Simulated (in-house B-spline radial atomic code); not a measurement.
**Th⁸³⁺: RPA and G0W0 on different mean-field starts**

Question: which mean-field start gives which removal energy for Th⁸³⁺, before and after G0W0?

Program: an in-house B-spline radial atomic code, version 1. Level of theory: RPA, second order, AC-SOSEX and G0W0 (contour deformation) on a non-relativistic mean field, all electrons; no spin-orbit coupling, Breit or QED terms. These are calculated values, not measurements, unless marked.

## Step 1: What is computed

```
element       : thorium (Z = 90)
charge        : +83
electrons     : 7
configuration : [He] 2s2 2p3
Hamiltonian   : non-relativistic, point nucleus
starts        : Hartree-Fock, PBE, BLYP, r2SCAN0, r2SCAN
```

The outer shells:

Th83+
```
[He] core
2s [↑↓]
2p [↑ ][↑ ][↑ ]
```

## Step 2: Run with the Hartree-Fock start

Input settings:

```ini
Z = 90
electrons = 7.0
configuration = [He] 2s2 2p3
hamiltonian = nr
method = hf
lmax = 9
spin_polarised = True
box_radius = 1.44
intervals = 46
```

Command:

```sh
$ python run_gw.py task.json out
```

task.json lists these runs, among others, and the program works through them in turn.

Main fields of the result record, rounded:

```text
{
  "status": "converged",
  "energies [hartree]": {
    "mean_field": -12775.66006,
    "exx_total": -12775.66006,
    "exchange": -113.2382363,
    "rpa": -0.55589933,
    "rpa_summed": -0.55450177,
    "direct_second_order": -0.5859811,
    "second_order_exchange": 0.35975816,
    "sosex": 0.33613392
  },
  "rpa_by_multipole [hartree]": [-0.0709671, -0.388255, -0.0535077, -0.0248686, -0.00887384, -0.00395029, -0.00201358, -0.00112679, -0.000674555, -0.000242729, -2.1623e-05],
  "polarisability [bohr^3: independent particles, RPA]": [0.000115008, 9.41453e-05],
  "gap [hartree]": 23.68373,
  "levels [hartree]": [
    {"name": "2p up", "occ": 1, "e": -916.2187, "sx": -22.87853, "vxc": -22.87853, "sc": 0.1726642, "z": 0.9958843, "qp": -916.0466, "tail": -0.0005167229},
    {"name": "2s down", "occ": 1, "e": -921.0752, "sx": -15.01782, "vxc": -15.01782, "sc": -0.4328523, "z": 0.9928538, "qp": -921.5086, "tail": -0.0004610849},
    {"name": "2s up", "occ": 1, "e": -928.8774, "sx": -22.88042, "vxc": -22.88042, "sc": 1.259875, "z": 0.9242718, "qp": -927.6179, "tail": -0.000402},
    {"name": "1s down", "occ": 1, "e": -3895.455, "sx": -57.8383, "vxc": -57.8383, "sc": 0.442108, "z": 0.9993261, "qp": -3895.013, "tail": -0.0001847663},
    {"name": "2p down", "occ": 0, "e": -897.3915, "sx": -4.008108, "vxc": -4.008108, "sc": -0.06320279, "z": 0.9973804, "qp": -897.4552, "tail": -0.0005174202}
  ]
}
```

Run time: 0.6 s. Hardware: 1 thread, shared host.

In the record, exx_total is the Hartree-Fock functional on the start's orbitals, rpa_summed the RPA energy up to lmax and rpa the same with the tail beyond it, gap the smallest same-spin excitation energy of the start. For a level, e is the start's value, sx and sc the exchange and correlation self-energies, vxc the start's own term, z the quasi-particle weight, and qp = e + sx − vxc + sc + tail. Deeper levels of weight under 0.85 meet poles of the self-energy and are not shown.

Highest level 2p↑: -24931.6 eV in the start, -24926.9 eV after G0W0, weight 1.00.

The largest part of the RPA energy comes from multipole 1 (70 % of the sum).

## Step 3: Run with the PBE start

The settings differ from step 2 so:

```diff
@@ -4,3 +4,3 @@
 hamiltonian = nr
-method = hf
+method = pbe,pbe
 lmax = 9
```

From the record:

```text
{
  "status": "converged",
  "energies [hartree]": {
    "mean_field": -12774.72854,
    "exx_total": -12775.65608,
    "exchange": -113.2163343,
    "rpa": -0.70458959,
    "rpa_summed": -0.70319059,
    "direct_second_order": -0.78772272,
    "second_order_exchange": 0.55766222,
    "sosex": 0.48446048
  },
  "rpa_by_multipole [hartree]": [-0.0718922, -0.5352, -0.0540606, -0.0250712, -0.00891674, -0.00396287, -0.00201807, -0.00112862, -0.000675376, -0.00024297, -2.16418e-05],
  "polarisability [bohr^3: independent particles, RPA]": [0.000208401, 0.000146682],
  "gap [hartree]": 12.29309,
  "levels [hartree]": [
    {"name": "2p up", "occ": 1, "e": -908.7591, "sx": -22.87861, "vxc": -15.41544, "sc": 0.3146521, "z": 0.9846042, "qp": -915.9081, "tail": -0.0005104463},
    {"name": "2s down", "occ": 1, "e": -916.3245, "sx": -15.03379, "vxc": -10.27613, "sc": -0.5877879, "z": 0.9843544, "qp": -921.6704, "tail": -0.0004779088},
    {"name": "1s down", "occ": 1, "e": -3873.523, "sx": -57.8114, "vxc": -35.87769, "sc": 0.4668917, "z": 0.999252, "qp": -3894.99, "tail": -0.0001827468},
    {"name": "2p down", "occ": 0, "e": -904.0314, "sx": -4.019658, "vxc": -10.66552, "sc": -0.02287965, "z": 0.9949293, "qp": -897.4089, "tail": -0.0005123397}
  ]
}
```

It took 0.6 s on 1 thread, shared host.

The 2p↑ level moves from -24728.6 to -24923.1 eV (weight 0.98).

## Step 4: Run with the BLYP start

The settings differ from step 3 so:

```diff
@@ -4,3 +4,3 @@
 hamiltonian = nr
-method = pbe,pbe
+method = b88,lyp
 lmax = 9
```

From the record:

```text
{
  "status": "converged",
  "energies [hartree]": {
    "mean_field": -12775.60378,
    "exx_total": -12775.65617,
    "exchange": -113.2208081,
    "rpa": -0.70391753,
    "rpa_summed": -0.70251847,
    "direct_second_order": -0.7867183,
    "second_order_exchange": 0.55665656,
    "sosex": 0.48377125
  },
  "rpa_by_multipole [hartree]": [-0.0718883, -0.534528, -0.0540628, -0.025072, -0.00891705, -0.00396302, -0.00201814, -0.00112866, -0.000675401, -0.000242981, -2.16417e-05],
  "polarisability [bohr^3: independent particles, RPA]": [0.000207852, 0.000146405],
  "gap [hartree]": 12.32649,
  "levels [hartree]": [
    {"name": "2p up", "occ": 1, "e": -908.8263, "sx": -22.8799, "vxc": -15.48572, "sc": 0.3135439, "z": 0.9847215, "qp": -915.9074, "tail": -0.0005105032},
    {"name": "2s down", "occ": 1, "e": -916.3741, "sx": -15.03488, "vxc": -10.32812, "sc": -0.5878696, "z": 0.9843606, "qp": -921.6692, "tail": -0.0004775165},
    {"name": "1s down", "occ": 1, "e": -3873.735, "sx": -57.81359, "vxc": -36.097, "sc": 0.4666849, "z": 0.9992528, "qp": -3894.985, "tail": -0.0001827131},
    {"name": "2p down", "occ": 0, "e": -904.0476, "sx": -4.019841, "vxc": -10.68418, "sc": -0.02316617, "z": 0.9949507, "qp": -897.4069, "tail": -0.0005123877}
  ]
}
```

It took 0.6 s on 1 thread, shared host.

G0W0 moves 2p↑ down by 193 eV, to -24923.1 eV.

## Step 5: Run with the r2SCAN0 start

The settings differ from step 4 so:

```diff
@@ -4,3 +4,3 @@
 hamiltonian = nr
-method = b88,lyp
+method = r2scan0
 lmax = 9
```

From the record:

```text
{
  "status": "converged",
  "energies [hartree]": {
    "mean_field": -12775.70921,
    "exx_total": -12775.65895,
    "exchange": -113.2317626,
    "rpa": -0.63699992,
    "rpa_summed": -0.63560395,
    "direct_second_order": -0.69205884,
    "second_order_exchange": 0.46344722,
    "sosex": 0.41674324
  },
  "rpa_by_multipole [hartree]": [-0.071505, -0.468373, -0.0538299, -0.0249768, -0.00889002, -0.00395246, -0.00201319, -0.00112603, -0.00067389, -0.000242459, -2.15949e-05],
  "polarisability [bohr^3: independent particles, RPA]": [0.000164034, 0.000123721],
  "gap [hartree]": 15.9531,
  "levels [hartree]": [
    {"name": "2p up", "occ": 1, "e": -911.3393, "sx": -22.88028, "vxc": -17.99927, "sc": 0.2439086, "z": 0.9912253, "qp": -915.977, "tail": -0.0005076202},
    {"name": "2s down", "occ": 1, "e": -917.7522, "sx": -15.02429, "vxc": -11.69965, "sc": -0.5254476, "z": 0.9882959, "qp": -921.6028, "tail": -0.0004634768},
    {"name": "1s down", "occ": 1, "e": -3880.822, "sx": -57.8278, "vxc": -43.19457, "sc": 0.4573227, "z": 0.9992803, "qp": -3894.998, "tail": -0.0001846371},
    {"name": "2p down", "occ": 0, "e": -901.7991, "sx": -4.013945, "vxc": -8.423501, "sc": -0.03766443, "z": 0.995987, "qp": -897.4277, "tail": -0.0005152655}
  ]
}
```

Run time: 0.6 s. Hardware: 1 thread, shared host.

Highest level 2p↑: -24798.8 eV in the start, -24925.0 eV after G0W0, weight 0.99.

## Step 6: Run with the r2SCAN start

The settings differ from step 5 so:

```diff
@@ -4,3 +4,3 @@
 hamiltonian = nr
-method = r2scan0
+method = r2scan
 lmax = 9
```

From the record:

```text
{
  "status": "converged",
  "energies [hartree]": {
    "mean_field": -12775.64408,
    "exx_total": -12775.65809,
    "exchange": -113.2295538,
    "rpa": -0.68102203,
    "rpa_summed": -0.67962671,
    "direct_second_order": -0.75367774,
    "second_order_exchange": 0.52425597,
    "sosex": 0.46097849
  },
  "rpa_by_multipole [hartree]": [-0.071686, -0.512067, -0.0539375, -0.0250126, -0.00889507, -0.00395293, -0.00201288, -0.00112566, -0.000673591, -0.000242332, -2.15851e-05],
  "polarisability [bohr^3: independent particles, RPA]": [0.000192859, 0.000139023],
  "gap [hartree]": 13.38143,
  "levels [hartree]": [
    {"name": "2p up", "occ": 1, "e": -909.7022, "sx": -22.88084, "vxc": -16.36208, "sc": 0.284718, "z": 0.9876155, "qp": -915.9367, "tail": -0.0004879455},
    {"name": "2s down", "occ": 1, "e": -916.6204, "sx": -15.02632, "vxc": -10.56912, "sc": -0.5662231, "z": 0.985806, "qp": -921.6443, "tail": -0.000472194},
    {"name": "1s down", "occ": 1, "e": -3875.933, "sx": -57.82438, "vxc": -38.30276, "sc": 0.4623403, "z": 0.999264, "qp": -3894.992, "tail": -0.0001876369},
    {"name": "2p down", "occ": 0, "e": -903.239, "sx": -4.015841, "vxc": -9.867354, "sc": -0.02644813, "z": 0.9952508, "qp": -897.4144, "tail": -0.0005143822}
  ]
}
```

Run time: 0.6 s. Hardware: 1 thread, shared host.

The 2p↑ level moves from -24754.3 to -24923.9 eV (weight 0.99).

## Step 7: The members side by side

| start | level | mean field (eV) | G0W0 (eV) | weight | RPA (hartree) | RPA+SOSEX (hartree) | α, direct RPA (bohr³) | time | miss (eV) |
| --- | --- | --- | --- | --- | --- | --- | --- | --- | --- |
| Hartree-Fock | 2p↑ | -24931.6 | -24926.9 | 0.996 | -0.55590 | -0.21977 | 9.415e-05 | 0.6 s | -433 |
| PBE | 2p↑ | -24728.6 | -24923.1 | 0.985 | -0.70459 | -0.22013 | 0.0001467 | 0.6 s | -437 |
| BLYP | 2p↑ | -24730.4 | -24923.1 | 0.985 | -0.70392 | -0.22015 | 0.0001464 | 0.6 s | -437 |
| r2SCAN0 | 2p↑ | -24798.8 | -24925.0 | 0.991 | -0.63700 | -0.22026 | 0.0001237 | 0.6 s | -435 |
| r2SCAN | 2p↑ | -24754.3 | -24923.9 | 0.988 | -0.68102 | -0.22004 | 0.0001390 | 0.6 s | -436 |

The miss is the G0W0 removal energy (the level with its sign changed) less the tabulated theoretical ionisation energy, 25360 ± 190 eV. Times are single runs on a shared host.

## Step 8: Results

| quantity | value |
| --- | --- |
| highest level, mean field (range over the runs) | -24931.6 to -24728.6 eV |
| highest level, G0W0 (range over the runs) | -24926.9 to -24923.1 eV |
| RPA correlation energy | -0.7046 to -0.5559 hartree |
| RPA+SOSEX | -0.2203 to -0.2198 hartree |
| tabulated theoretical ionisation energy (2p shell) | 25360 ± 190 eV (NIST Atomic Spectra Database, ionization energies) |
| G0W0 removal energy less that value | -437 to -433 eV |

What this shows: The starts spread the highest level over 203 eV; after G0W0 3.8 eV remain, 1.9 % of that. Starts without exact exchange bind the level too weakly, through self-interaction, and G0W0 pulls it down by 170 to 195 eV. RPA gives the most correlation on PBE and the least on Hartree-Fock (21 % apart); over the runs it loosely follows the gap of the start, as smaller excitation energies give more correlation. All runs miss the tabulated theoretical ionisation energy, 25360 ± 190 eV, by about -436 eV (-1.7 %), far more than they differ among themselves. Relativity is left out, and for this shell its effect can be as large as the miss, so the comparison tests the Hamiltonian as much as the method. Read as a removal energy, the bare PBE level is off by -631 eV (-2.5 %) and the nearest bare level, Hartree-Fock's, by -428 eV. For so heavy an element the non-relativistic levels are a model, not the real atom's.
